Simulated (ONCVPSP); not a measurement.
# An ONCV potential for Au, from input to tests

Task: generate the file, and judge it by its errors in other configurations, its logarithmic derivatives, its ghosts and its cutoff.

Program: ONCVPSP 4.0.1. Reference atom: PBEsol, scalar-relativistic, spherical and spin-unpolarised. All values are calculated.

### Step 1. The design

Typed settings, in words:

```json
{"element": "gold (Au, Z = 79)", "type": "optimised norm-conserving Vanderbilt (ONCV)", "frozen core": "[Kr] 4d10 4f14 5s2", "valence charge": "17", "reference configuration": "5p6 5d10 6s1", "partial waves": "6s: rc 2.30 bohr, ncon 4, nbas 7, qcut 2.9 1/bohr, 1 projector; 5p: rc 1.60 bohr, ncon 3, nbas 6, qcut 7 1/bohr, 2 projectors, debl 2.1 Ha; 5d: rc 1.40 bohr, ncon 4, nbas 9, qcut 6.2 1/bohr, local", "local potential": "the d channel", "core correction": "not asked for"}
```

The outer shells as boxes (Hund's rule for the drawing; the calculation is spin-unpolarised):

```
[Kr] core
4d [↑↓][↑↓][↑↓][↑↓][↑↓]
4f [↑↓][↑↓][↑↓][↑↓][↑↓][↑↓][↑↓]
5s [↑↓]
5p [↑↓][↑↓][↑↓]
5d [↑↓][↑↓][↑↓][↑↓][↑↓]
6s [↑ ]
```

The nodes and maxima of the atom's own shells, from an earlier all-electron run, set the scale for the radii.

All-electron outer shells of the reference configuration (PBEsol, scalar-relativistic, ld1.x):

| shell | level (eV) | outermost node (bohr) | outermost maximum (bohr) |
| --- | --- | --- | --- |
| 4f | -81.19 | – | 0.37 |
| 5p | -59.80 | 0.52 | 0.96 |
| 5d | -6.90 | 0.56 | 1.21 |
| 6s | -5.80 | 1.11 | 2.32 |
| 6p | -0.70 | 1.32 | 3.55 |

### Step 2. The generation run

Au.dat reads:

```
# ATOM AND REFERENCE CONFIGURATION
# atsym  z   nc   nv     iexc    psfile
  Au 79.00   11    3  -116133      upf
#
#   n    l    f
    1    0    2.00
    2    0    2.00
    2    1    6.00
    3    0    2.00
    3    1    6.00
    3    2   10.00
    4    0    2.00
    4    1    6.00
    4    2   10.00
    4    3   14.00
    5    0    2.00
    5    1    6.00
    5    2   10.00
    6    0    1.00
#
# PSEUDOPOTENTIAL AND OPTIMIZATION
# lmax
    2
#
#   l,   rc,      ep,       ncon, nbas, qcut
    0    2.30    0.00    4    7    2.90
    1    1.60    0.00    3    6    7.00
    2    1.40    0.00    4    9    6.20
#
# LOCAL POTENTIAL
# lloc, lpopt,  rc(5),   dvloc0
    2    5    1.40    0.00
#
# VANDERBILT-KLEINMAN-BYLANDER PROJECTORs
# l, nproj, debl
    0    1    1.80
    1    2    2.10
    2    0    1.90
#
# MODEL CORE CHARGE
# icmod, fcfact, rcfact
    0    0.00    0.00
#
# LOG DERIVATIVE ANALYSIS
# epsh1, epsh2, depsh
   -4.00    5.00    0.02
#
# OUTPUT GRID
# rlmax, drl
    6.00    0.01
#
# TEST CONFIGURATIONS
# ncnf
    4
# nvcnf
#   n    l    f
    3
    5    1    6.00
    5    2   10.00
    6    0    0.00
#
    3
    5    1    6.00
    5    2    9.00
    6    0    0.00
#
    3
    5    1    6.00
    5    2    8.00
    6    0    0.00
#
    3
    5    1    6.00
    5    2    9.00
    6    0    1.00
#
```

Run with:

```console
$ oncvpsp.x < Au.dat > Au.out
```

What the program wrote to Au.out (without the consistency checks and plot data):

```text
ONCVPSP  (Optimized Norm-Conservinng Vanderbilt PSeudopotential)
scalar-relativistic version 4.0.1

#   n    l    f        energy (Ha)
    1    0    2.00    -2.9678793E+03
    2    0    2.00    -5.2365390E+02
    2    1    6.00    -4.5268954E+02
    3    0    2.00    -1.2358815E+02
    3    1    6.00    -1.0301015E+02
    3    2   10.00    -8.1038059E+01
    4    0    2.00    -2.6811814E+01
    4    1    6.00    -2.0064979E+01
    4    2   10.00    -1.1971054E+01
    4    3   14.00    -2.9837621E+00
    5    0    2.00    -3.9850031E+00
    5    1    6.00    -2.1977889E+00
    5    2   10.00    -2.5363718E-01
    6    0    1.00    -2.1316589E-01

Reference configufation results
  iterations    25
  all-electron total energy (Ha)   -1.90066135D+04

Begin loop to  construct optimized pseudo wave functions
and semi-local pseudopoentials for all angular momenta

Calculating optimized projector #   1

 for l=   0

    Fraction of norm inside rc  0.342799
    Optimizing pswf for qcut=   2.90 a_B^-1,  ecut=   4.21 Ha
    Residual kinetic energy error=  1.86D-03 Ha

    Energy error per electron        Cutoff
         Ha          eV             Ha
         0.01000     0.27211        2.99
         0.00100     0.02721        5.50
         0.00010     0.00272       18.22
         0.00001     0.00027       22.51

WARNING wellstate: negative energy specified for n= 6 l=  1
WARNING scattering state with energy  0.25000000
WARNING will be used for the first projector

   Wellstate for l =  1  n =  6
     eigenvalue =   0.2500
     asymptotic potential =   0.7500
     half-point radius =  3.5229

Calculating optimized projector #   1

 for l=   1

    Fraction of norm inside rc  0.914539
    Optimizing pswf for qcut=   7.00 a_B^-1,  ecut=  24.50 Ha
    Residual kinetic energy error=  8.41D-06 Ha

    Energy error per electron        Cutoff
         Ha          eV             Ha
         0.01000     0.27211       12.25
         0.00100     0.02721       15.24
         0.00010     0.00272       17.61
         0.00001     0.00027       21.04

Calculating optimized projector #   2

 for l=   1

    Fraction of norm inside rc  0.068159
    Optimizing pswf for qcut=   7.00 a_B^-1,  ecut=  24.50 Ha
    Residual kinetic energy error=  1.93D-05 Ha

    Energy error per electron        Cutoff
         Ha          eV             Ha
         0.01000     0.27211       10.12
         0.00100     0.02721       13.27
         0.00010     0.00272       16.43
         0.00001     0.00027       33.74

Calculating optimized projector #   1

 for l=   2

    Fraction of norm inside rc  0.453729
    Optimizing pswf for qcut=   6.20 a_B^-1,  ecut=  19.20 Ha
    Residual kinetic energy error=  1.27D-03 Ha

    Energy error per electron        Cutoff
         Ha          eV             Ha
         0.01000     0.27211       15.32
         0.00100     0.02721       19.79
         0.00010     0.00272       39.95
         0.00001     0.00027      136.84

Construct Vanderbilt / Kleinmman-Bylander projectors

B matrix Hermiticity error, ll=   1
   1   2    4.0095E-04

  Orthonormal projector coefficients -3.6065E+00  1.4522E+00

Pseudoatom total energy -102.190245

Diagnostic tests using Vanderbilt-Kleinman-Bylander pseudopotentials
  1 or more projectors used as specified by nproj input data

   l    rcore       rmatch      e in        delta e   norm test  slope test

   0   2.3100407   2.3801786  -0.2131659  -0.0000008   0.9999998   1.0000292

   1   1.6037727   1.6524667  -2.1977889   0.0000035   1.0004355   1.0004410
   1   1.6037727   1.6524667   0.2500000  -0.0000098   0.9998183   0.9998183

   2   1.4060062   1.4486956  -0.2536372   0.0000008   1.0000027   1.0000082

 Testing for bound ghosts
   n   l    E NL Schr. Eq   E Basis Diag.   E Cutoff

       0                       -2.842544     23.41  WARNING - GHOST(-)
   1   0       -0.213167       -0.209692     23.41

   2   1       -2.197785       -2.197613     60.75

 Testing for highly-localized positive-energy ghosts
       l    <radius>/rc     E Basis Diag.   E Cutoff

Test configuration 0

   n   l     f        eae           eps        diff
   1   0  2.0000-2967.87929313
   2   0  2.0000 -523.65389639
   2   1  6.0000 -452.68954439
   3   0  2.0000 -123.58814889
   3   1  6.0000 -103.01015261
   3   2 10.0000  -81.03805884
   4   0  2.0000  -26.81181353
   4   1  6.0000  -20.06497950
   4   2 10.0000  -11.97105379
   4   3 14.0000   -2.98376205
   5   0  2.0000   -3.98500307
   5   1  6.0000   -2.19778891   -2.19778543    3.48D-06
   5   2 10.0000   -0.25363718   -0.25363634    8.34D-07
   6   0  1.0000   -0.21316589   -0.21316673   -8.33D-07

    Total energies and differences
      AE_ref= -1.90066135D+04  AE_tst= -1.90066135D+04  dif=  0.00D+00
      PS_ref= -1.02190245D+02  PS_tst= -1.02190245D+02  dif=  1.99D-13
      PSP excitation error= -1.99D-13

Test configuration 1

   n   l     f        eae           eps        diff
   1   0  2.0000-2968.19186770
   2   0  2.0000 -523.96352820
   2   1  6.0000 -452.99923747
   3   0  2.0000 -123.89856650
   3   1  6.0000 -103.32057636
   3   2 10.0000  -81.34820191
   4   0  2.0000  -27.12275875
   4   1  6.0000  -20.37592034
   4   2 10.0000  -12.28190891
   4   3 14.0000   -3.29472662
   5   0  2.0000   -4.29779288
   5   1  6.0000   -2.51251097   -2.50979563    2.72D-03
   5   2 10.0000   -0.56436091   -0.56400409    3.57D-04

    Total energies and differences
      AE_ref= -1.90066135D+04  AE_tst= -1.90062666D+04  dif=  3.47D-01
      PS_ref= -1.02190245D+02  PS_tst= -1.01842815D+02  dif=  3.47D-01
      PSP excitation error= -5.32D-04

Test configuration 2

psatom: WARNING lschvkbb convergence error n,l,iter=   1   0  24
ea(ii),et,emin,emax -4.479044E-01 -4.619065E-01 -4.619065E-01 -4.619065E-01
run_config: WARNING for fully non-local PS atom, stg. 1
 WARNING no output for configuration 3

Test configuration 3

psatom: WARNING lschvkbb convergence error n,l,iter=   1   0  15
ea(ii),et,emin,emax -4.112251E-01 -4.336821E-01 -4.336821E-01 -4.336821E-01
run_config: WARNING for fully non-local PS atom, stg. 1
 WARNING no output for configuration 4

Test configuration 4

psatom: WARNING lschvkbb convergence error n,l,iter=   1   0  32
ea(ii),et,emin,emax -3.852123E-01 -3.936138E-01 -3.936138E-01 -3.936138E-01
run_config: WARNING for fully non-local PS atom, stg. 1
 WARNING no output for configuration 5
```

It took 3.5 s on 1 thread of Intel Xeon Platinum 8375C at 2.90GHz, shared host.

The projector energies used in the p channel were -2.198, 0.250 Ha; the program set a typed value aside.

Partial waves on a coarse radial grid (AE all-electron, PS pseudo):

```
r (bohr)    5p AE   5p PS    6s AE   6s PS
   0.115   0.3722  0.0420  -0.1176  0.0005
   0.230  -0.1561  0.1605   0.0713  0.0039
   0.345  -0.6114  0.3352   0.1884  0.0124
   0.460  -0.2756  0.5373   0.0103  0.0273
   0.575   0.2986  0.7347  -0.1949  0.0491
   0.690   0.7640  0.8988  -0.2987  0.0776
   0.805   1.0333  1.0097  -0.2931  0.1123
   0.920   1.1319  1.0585  -0.2113  0.1532
   1.035   1.1132  1.0469  -0.0890  0.2002
   1.150   1.0266  0.9856   0.0462  0.2532
   1.265   0.9083  0.8897   0.1775  0.3114
   1.380   0.7813  0.7757   0.2953  0.3730
   1.495   0.6588  0.6579   0.3957  0.4354
   1.610   0.5475  0.5472   0.4778  0.4949
   1.725   0.4502  0.4500   0.5423  0.5482
   1.840   0.3672  0.3670   0.5909  0.5923
   1.955   0.2976  0.2975   0.6256  0.6258
   2.070   0.2401  0.2400   0.6484  0.6484
   2.185   0.1930  0.1929   0.6612  0.6612
   2.300   0.1546  0.1545   0.6656  0.6656
   2.415   0.1236  0.1235   0.6631  0.6631
   2.530   0.0985  0.0985   0.6552  0.6552
   2.645   0.0784  0.0784   0.6428  0.6428
   2.760   0.0624  0.0623   0.6269  0.6269
   2.875   0.0495  0.0495   0.6084  0.6084
   2.990   0.0393  0.0392   0.5878  0.5878
```

### Step 3. The configuration tests of the same run

3 tests gave no usable energy difference (5p6 5d9 6s0; 5p6 5d8 6s0; 5p6 5d9 6s1).

Energies count from the reference configuration 5p6 5d10 6s1; the error is all-electron less pseudo.

| valence configuration | charge | ΔE all-electron (eV) | error AE − PS (meV) |
| --- | --- | --- | --- |
| 5p6 5d10 6s0 | +1 | 9.440 | -14 |

### Step 4. Scattering by logarithmic derivatives

Taken from the files of the generation run. The phase is arctan(r·R′/R) of the radial function R, unwrapped, with energies in Ha. A pole is an energy at which the radial function vanishes at the test radius. The pseudo phase is shifted by a multiple of π to meet the all-electron one at the reference energy. Levels narrower than the energy grid can be missing from the poles. The last column is the largest difference on the grid between −0.5 and +0.5 Ha.

| channel | radius (bohr) | reference (Ha) | poles AE | poles PS | window around the reference with phases within 0.05 rad (Ha) | largest difference near zero (rad) |
| --- | --- | --- | --- | --- | --- | --- |
| s | 2.34 | -0.21 | -3.97, 1.33 | -2.84, 1.18, 4.16 | -2.8 to 1.6 | 0.005 |
| p | 1.62 | -2.20 | -1.55 | -1.55 | below 2.1 | 0.000 |
| d | 1.42 | -0.25 | 2.52 | 2.46 | the whole range | 0.000 |

Phases (rad) along the scan:

```
E (Ha)    s AE    s PS    p AE    p PS
 -3.98   1.610   4.514   1.093   1.090
 -3.50   1.364   4.493   0.902   0.898
 -3.02   1.335   4.459   0.308   0.303
 -2.54   1.298   1.299  -0.919  -0.920
 -2.06   1.243   1.240  -1.391  -1.391
 -1.58   1.147   1.142  -1.563  -1.563
 -1.10   0.932   0.925  -1.660  -1.660
 -0.62   0.235   0.227  -1.733  -1.733
 -0.14  -0.925  -0.925  -1.802  -1.802
  0.34  -1.325  -1.330  -1.880  -1.880
  0.82  -1.478  -1.492  -1.982  -1.983
  1.30  -1.566  -1.597  -2.139  -2.143
  1.78  -1.635  -1.714  -2.416  -2.436
  2.26  -1.708  -2.031  -2.930  -3.008
  2.74  -1.815  -4.100  -3.589  -3.713
  3.22  -2.050  -4.544  -4.027  -4.135
  3.70  -2.991  -4.653  -4.257  -4.350
  4.18  -4.156  -4.715  -4.388  -4.475
  4.66  -4.439  -4.768  -4.471  -4.559
```

### Step 5. Plane-wave cutoff and ghosts

Read off the output, the cutoffs (Ha) at which the residual kinetic energy of the hardest occupied pseudo-wave falls to 1 and 0.1 mHa per electron: 20 Ha and 40 Ha.

The program's own ghost test: GHOST(-) flagged for s at -77.3 eV; no localised positive-energy state flagged.

Cutoff (Ha) at which the first wave of each channel reaches a given error (Ha per electron):

```
  error     s     p      d
1.0e-02   3.0  12.3   15.3
3.2e-03   3.8  13.8   17.5
1.0e-03   5.5  15.2   19.8
3.2e-04  11.1  16.4   26.8
1.0e-04  18.2  17.6   40.0
3.2e-05  20.8  19.2   87.6
1.0e-05  22.5  21.0  136.8
```

### Step 6. Summary of results

| quantity | value |
| --- | --- |
| cutoffs for 1 and 0.1 mHa per electron, occupied waves | 20 Ha and 40 Ha |
| bound ghosts | s at -77.35 eV |
| GHOST(+) flags | none at low energy |
| largest test error (AE − PS) | -14 meV, for 5p6 5d10 6s0 (3 tests unsolved) |
| largest phase difference near zero energy, channels read | 0.005 rad |
| projector energies reset by the program | p: -2.198, 0.250 Ha |

A bound ghost (s) makes it unfit for use: electrons can fall into a state that the atom doesn't have. By total energies transferability is good where solved: the largest error is 14 meV on 9.4 eV, for 5p6 5d10 6s0. Atomic tests can pass in spite of a ghost, since they solve only for the levels asked. Of the tests 3 gave no usable energy difference, which is a warning in itself. By its cutoff, 20 Ha for the looser tolerance, it is of middling hardness. At the looser tolerance the 5d wave is the slowest; 5p needs 15 Ha. Near zero energy the phases of the channels with partial waves agree within 0.005 rad. These are tests on the free atom; a crystal test is still owed.
